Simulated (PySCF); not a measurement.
# C3H8SSi: the cost of one run

The runs use PySCF 2.14.0, with density-fitted response routines of our own; the level of theory stands in each step. All values are computed, except where a source is named. Atoms count from 0, in the outputs and in this text.

## 1. Starting geometry

13 atoms, charge 0, multiplicity 1; geometry from: GFN2-xTB. The atoms were then displaced at random by about 0.01 Å, so the start is not that level's minimum.

Bonds of the start (Å): Si0–S1 2.13, S1–C2 1.79, C2–C3 1.50, C3–C4 1.47, C4–C2 1.51, Si0–H5 1.45, Si0–H6 1.44, Si0–H7 1.48, C2–H8 1.10, C3–H9 1.08, C3–H10 1.08, C4–H11 1.09, C4–H12 1.09.

## 2. Geometry optimisation at PBE0-D3(BJ)/def2-SVP

Job settings and geometry (Å):

```
{"job": {"xc": "PBE0", "basis": "def2-SVP", "d3": "d3bj", "grid": 1, "shake": 0.01, "kind": "geom"}, "charge": 0, "multiplicity": 1}
Si    -2.337340     0.225820     0.248730
S     -0.571090     1.417010     0.302480
C      0.629980     0.094920     0.436030
C      1.056880    -0.690350    -0.773120
C      1.987320     0.285970    -0.198140
H     -2.307190    -0.608510    -0.931970
H     -2.397130    -0.559550     1.458590
H     -3.393340     1.254190     0.169190
H      0.591380    -0.399040     1.420360
H      0.544320    -0.437600    -1.693370
H      1.208890    -1.751390    -0.642280
H      2.865860    -0.071880     0.344100
H      2.127280     1.223520    -0.734680
```

Run with:

```
OMP_NUM_THREADS=1 python probes_run.py task.json out
```

This one command runs all jobs of the session in turn.

Q: Estimate the wall time and peak memory of this first job on 1 thread of Arm Neoverse V1, shared host.

About 29 s, with a peak of 0.52 GiB.
